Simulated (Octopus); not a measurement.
# AlHSeF2 (SMILES [F][Al]([F])[SeH]): a chain of runs, part 2 of 4

Octopus 16.4. Earlier steps stand in the parts before.

**3. Energy and gradient at PBE (scalar, in the pseudopotentials, hgh_lda potentials, box margin 4 angstrom, extra states 0, grid spacing 0.120017 angstrom, mix field default) (run 2)**

geometry.xyz reads:

```xyz
5

F      0.810040    -0.341460     2.021780
Al     0.396740    -0.266460     0.440080
F      1.219240    -1.177260    -0.644320
Se    -1.312460     1.103340    -0.211520
H     -1.113560     0.681840    -1.606020
```

Started as:

```
$ OMP_NUM_THREADS=1 octopus > gs.log
```

Output:

```text
Version                : 16.4
************************** Calculation Mode **************************
Input: [CalculationMode = gs]
Input: [SpinComponents = unpolarized]
******************************* Space ********************************
Octopus will run in 3 dimension(s).
Octopus will treat the system as periodic in 0 dimension(s).
Input: [AllElectronType = no]
Input: [PseudopotentialSet = hgh_lda]
Reading Coordinates from geometry.xyz
****************************** Species *******************************
  Species 'F'
    type             : pseudopotential
    file format      : HGH
    valence charge   : 7.0
    atomic number    :   9
    form on file     : kleinman-bylander
    lmax             : 1
    llocal           : -1
    projectors per l : 3
    total projectors : 6
    application form : kleinman-bylander
    orbitals         :  4
    bound orbitals   :  4
  Species 'Al'
    type             : pseudopotential
    file format      : HGH
    valence charge   : 3.0
    atomic number    :  13
    form on file     : kleinman-bylander
    lmax             : 1
    llocal           : -1
    projectors per l : 3
    total projectors : 6
    application form : kleinman-bylander
    orbitals         :  4
    bound orbitals   :  4
  Species 'Se'
    type             : pseudopotential
    file format      : HGH
    valence charge   : 6.0
    atomic number    :  34
    form on file     : kleinman-bylander
    lmax             : 2
    llocal           : -1
    projectors per l : 3
    total projectors : 9
    application form : kleinman-bylander
    orbitals         :  4
    bound orbitals   :  4
  Species 'H'
    type             : pseudopotential
    file format      : HGH
    valence charge   : 1.0
    atomic number    :   1
    form on file     : kleinman-bylander
    lmax             :-1
    llocal           : -1
    projectors per l : 3
    total projectors : 0
    application form : local
    orbitals         :  1
    bound orbitals   :  1
***************************** Symmetries *****************************
Symmetry elements :
Symmetry group    : C1
Input: [CurvMethod = curv_affine]
Input: [DerivativesStencil = stencil_star]
Input: [SmearingFunction = semiconducting]
Input: [SymmetrizeDensity = no]
******************************* States *******************************
Total electronic charge  =       24.000
Number of states         =       12
States block-size        =        4
************************** Parallelization ***************************
Info: Octopus will run in *serial*
******************************** Grid ********************************
Simulation Box:
  Type = minimum
  Radius  [A] =   4.000
Main mesh:
  Spacing [A] = ( 0.120, 0.120, 0.120)    volume/point [A^3] =      0.00173
  # inner mesh =     335756
  # total mesh =     425747
  Grid Cutoff [eV] =  2610.563599    Grid Cutoff [Ry] =   191.872902
Input: [StatesPack = yes]
** Warning:
**   The XCFunctional that you selected does not match the one used
**   to generate the pseudopotentials.
Input: [StatesOrthogonalization = cholesky_serial]
**************************** Theory Level ****************************
Input: [TheoryLevel = kohn_sham]
Exchange-correlation:
  Exchange
    Perdew, Burke & Ernzerhof (GGA)
  Correlation
    Perdew, Burke & Ernzerhof (GGA)
****************************** Hartree *******************************
Input: [DressedOrbitals = no]
The chosen Poisson solver is 'interpolating scaling functions'
Input: [FilterPotentials = filter_TS]
Info: Pseudopotential for F
  Radii for localized parts:
    local part     =  0.5 A
    non-local part =  0.6 A
    orbitals       =  3.5 A
Info: Pseudopotential for Al
  Radii for localized parts:
    local part     =  1.0 A
    non-local part =  1.5 A
    orbitals       =  6.7 A
Info: Pseudopotential for Se
  Radii for localized parts:
    local part     =  0.0 A
    non-local part =  1.7 A
    orbitals       =  4.8 A
Info: Pseudopotential for H
  Radii for localized parts:
    local part     =  0.4 A
    non-local part =  0.0 A
    orbitals       =  4.6 A
Input: [RelativisticCorrection = non_relativistic]
Input: [DFTULevel = dft_u_none]
Input: [MagneticConstrain = 0]
****************** Approximate memory requirements *******************
Mesh
  global  :       3.2 MiB
  local   :      13.0 MiB
  total   :      16.2 MiB
States
  real    :      39.0 MiB (par_kpoints + par_states + par_domains)
  complex :      78.0 MiB (par_kpoints + par_states + par_domains)
Info: Generating external potential
      done.
Input: [InteractionTiming = timing_exact]
Info: Octopus initialization completed.
Info: Starting calculation mode.
Info: Allocating ground state wave-functions
      Block       1 contains       4 states:       1 -       4
      Block       2 contains       4 states:       5 -       8
      Block       3 contains       4 states:       9 -      12
Info: Ground-state allocation done.
Info: Could not find 'restart/gs' directory for restart.
Info: No restart information will be read.
** Warning:
**   Unable to read wavefunctions.
**   Starting from scratch!
**************************** Eigensolver *****************************
Input: [Eigensolver = cg]
Input: [Preconditioner = pre_filter]
Input: [PreconditionerFilterFactor = 0.5000]
Input: [SubspaceDiagonalization = standard]
Input: [MixField = potential] (what to mix during SCF cycles)
Input: [MixingScheme = broyden]
Info: Mixing uses    4 steps and restarts after   20 steps.
Input: [LCAOStart = lcao_states]
Input: [LCAOScaleFactor = 1.000]
Input: [LCAOMaximumOrbitalRadius = 10.58 A]
Info: Double-precision storage for     5 extra orbitals will be allocated.
Info: Unnormalized total charge =     23.993312
Info: Renormalized total charge =     24.000000
Info: Setting up Hamiltonian.
Info: Performing initial LCAO calculation with     17 orbitals.
Info: Getting Hamiltonian matrix elements.
Eigenvalues [eV]
 #st  Spin   Eigenvalue      Occupation
   1   --   -33.168104       2.000000
   2   --   -32.994528       2.000000
   3   --   -19.873281       2.000000
   4   --   -15.494927       2.000000
   5   --   -14.885783       2.000000
   6   --   -14.204181       2.000000
   7   --   -14.085802       2.000000
   8   --   -13.882273       2.000000
   9   --   -13.854063       2.000000
  10   --   -10.946211       2.000000
  11   --    -9.363358       2.000000
  12   --    -7.762601       2.000000
Info: Ground-state restart information will be written to 'restart/gs'.
Info: SCF using real wavefunctions.
Info: Starting SCF iteration.
*********************** SCF CYCLE ITER #    1 ************************
 etot  = -1.82182378E+03 abs_ev   =  5.63E+00 rel_ev   =  1.38E-02
 ediff =        6.70E+01 abs_dens =  3.74E+00 rel_dens =  1.56E-01
Converged eigenvectors: 0
#  State  Eigenvalue [eV]  Occupation    Error
      1      -33.300600    2.000000   ( 5.0E-02)
      2      -33.103271    2.000000   ( 4.1E-02)
      3      -20.143833    2.000000   ( 6.1E-02)
      4      -15.781933    2.000000   ( 7.2E-02)
      5      -15.126292    2.000000   ( 5.1E-02)
      6      -14.390916    2.000000   ( 5.4E-02)
      7      -14.246219    2.000000   ( 5.3E-02)
      8      -14.023672    2.000000   ( 4.6E-02)
      9      -13.998344    2.000000   ( 4.4E-02)
     10      -11.555413    2.000000   ( 7.5E-02)
     11       -9.702591    2.000000   ( 5.4E-02)
     12       -7.957555    2.000000   ( 5.7E-02)
                                                                     ^
*********************** SCF CYCLE ITER #    2 ************************
 etot  = -1.72159591E+03 abs_ev   =  4.80E+01 rel_ev   =  1.34E-01
 ediff =        3.68E+00 abs_dens =  1.48E+00 rel_dens =  6.16E-02
Converged eigenvectors: 0
#  State  Eigenvalue [eV]  Occupation    Error
      1      -30.421673    2.000000   ( 2.2E-02)
      2      -30.180498    2.000000   ( 2.4E-02)
      3      -19.649732    2.000000   ( 1.1E-02)
      4      -13.235296    2.000000   ( 2.7E-02)
      5      -12.328239    2.000000   ( 2.9E-02)
      6      -11.709634    2.000000   ( 2.9E-02)
      7      -11.525859    2.000000   ( 2.9E-02)
      8      -11.332667    2.000000   ( 2.4E-02)
      9      -11.173497    2.000000   ( 2.9E-02)
     10      -10.923161    2.000000   ( 2.3E-02)
     11       -9.275030    2.000000   ( 1.1E-02)
     12       -7.578200    2.000000   ( 9.7E-03)
                                                                     ^
[eigenvalue tables of the cycles between left out]
*********************** SCF CYCLE ITER #    3 ************************
 etot  = -1.66285058E+03 abs_ev   =  2.42E+01 rel_ev   =  7.22E-02
 ediff =        2.16E+00 abs_dens =  7.10E-01 rel_dens =  2.96E-02
*********************** SCF CYCLE ITER #    4 ************************
 etot  = -1.67347570E+03 abs_ev   =  1.32E+00 rel_ev   =  3.93E-03
 ediff =        3.90E-01 abs_dens =  2.84E-01 rel_dens =  1.18E-02
*********************** SCF CYCLE ITER #    5 ************************
 etot  = -1.66186902E+03 abs_ev   =  7.07E+00 rel_ev   =  2.15E-02
 ediff =        4.27E-01 abs_dens =  1.09E-01 rel_dens =  4.55E-03
*********************** SCF CYCLE ITER #    6 ************************
 etot  = -1.65663431E+03 abs_ev   =  1.36E+00 rel_ev   =  4.16E-03
 ediff =        1.92E-01 abs_dens =  1.09E-01 rel_dens =  4.52E-03
*********************** SCF CYCLE ITER #    7 ************************
 etot  = -1.66119150E+03 abs_ev   =  1.75E+00 rel_ev   =  5.31E-03
 ediff =        1.67E-01 abs_dens =  5.61E-02 rel_dens =  2.34E-03
*********************** SCF CYCLE ITER #    8 ************************
 etot  = -1.66188643E+03 abs_ev   =  1.24E-01 rel_ev   =  3.77E-04
 ediff =        2.55E-02 abs_dens =  1.45E-02 rel_dens =  6.04E-04
*********************** SCF CYCLE ITER #    9 ************************
 etot  = -1.66180902E+03 abs_ev   =  1.22E-02 rel_ev   =  3.70E-05
 ediff =        2.84E-03 abs_dens =  2.34E-03 rel_dens =  9.75E-05
*********************** SCF CYCLE ITER #   10 ************************
 etot  = -1.66190224E+03 abs_ev   =  4.52E-02 rel_ev   =  1.37E-04
 ediff =        3.43E-03 abs_dens =  1.05E-03 rel_dens =  4.38E-05
*********************** SCF CYCLE ITER #   11 ************************
 etot  = -1.66189847E+03 abs_ev   =  1.03E-04 rel_ev   =  3.12E-07
 ediff =        1.39E-04 abs_dens =  3.47E-04 rel_dens =  1.44E-05
*********************** SCF CYCLE ITER #   12 ************************
 etot  = -1.66188980E+03 abs_ev   =  3.84E-03 rel_ev   =  1.16E-05
 ediff =        3.19E-04 abs_dens =  1.16E-04 rel_dens =  4.85E-06
*********************** SCF CYCLE ITER #   13 ************************
 etot  = -1.66189142E+03 abs_ev   =  4.24E-04 rel_ev   =  1.29E-06
 ediff =        5.96E-05 abs_dens =  1.17E-04 rel_dens =  4.89E-06
*********************** SCF CYCLE ITER #   14 ************************
 etot  = -1.66189106E+03 abs_ev   =  6.25E-05 rel_ev   =  1.90E-07
 ediff =        1.32E-05 abs_dens =  3.92E-05 rel_dens =  1.63E-06
*********************** SCF CYCLE ITER #   15 ************************
 etot  = -1.66189118E+03 abs_ev   =  5.48E-06 rel_ev   =  1.67E-08
 ediff =        4.53E-06 abs_dens =  1.24E-05 rel_dens =  5.18E-07
Converged eigenvectors: 0
#  State  Eigenvalue [eV]  Occupation    Error
      1      -28.930340    2.000000   ( 3.6E-06)
      2      -28.669732    2.000000   ( 1.7E-06)
      3      -18.573815    2.000000   ( 3.1E-06)
      4      -11.930845    2.000000   ( 1.4E-06)
      5      -10.978011    2.000000   ( 7.8E-07)
      6      -10.413488    2.000000   ( 1.4E-06)
      7      -10.256893    2.000000   ( 1.4E-06)
      8      -10.209739    2.000000   ( 5.5E-07)
      9       -9.860561    2.000000   ( 9.4E-07)
     10       -9.665080    2.000000   ( 1.8E-06)
     11       -8.385591    2.000000   ( 1.9E-06)
     12       -6.774173    2.000000   ( 3.9E-07)
                                                                     ^
*********************** SCF CYCLE ITER #   16 ************************
 etot  = -1.66189131E+03 abs_ev   =  2.90E-05 rel_ev   =  8.80E-08
 ediff =        4.65E-06 abs_dens =  1.11E-05 rel_dens =  4.62E-07
Converged eigenvectors: 0
#  State  Eigenvalue [eV]  Occupation    Error
      1      -28.930337    2.000000   ( 2.1E-06)
      2      -28.669725    2.000000   ( 1.3E-06)
      3      -18.573837    2.000000   ( 2.1E-06)
      4      -11.930836    2.000000   ( 7.5E-07)
      5      -10.978004    2.000000   ( 5.5E-07)
      6      -10.413487    2.000000   ( 1.0E-06)
      7      -10.256888    2.000000   ( 5.2E-07)
      8      -10.209745    2.000000   ( 7.3E-07)
      9       -9.860554    2.000000   ( 7.8E-07)
     10       -9.665078    2.000000   ( 1.3E-06)
     11       -8.385602    2.000000   ( 1.4E-06)
     12       -6.774191    2.000000   ( 2.9E-07)
                                                                     ^
Info: SCF converged in   16 iterations
** Warning:
**   Some of the states are not fully converged!
Info: Number of matrix-vector products:       3472
Octopus emitted 3 warnings.
```

Run time: 74 s. Hardware: 1 thread of Arm Neoverse V1, shared host; peak memory 0.3 GiB.

(Part 2 of 4 ends here.)
